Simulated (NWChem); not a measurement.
# C3H5Br; SMILES C/C=C\Br

All runs: NWChem. Level B3LYP/def2-SVP: optimisations from one semi-empirical or force-field start; each run changes one setting, and all end within 0.3 mHa of each other.

| setting | optimisation steps |
|---|---|
| redundant internal coordinates, default thresholds | 4 |
| no line search | 5 |
| tight thresholds | 7 |
| trust radius 0.05 | 4 |
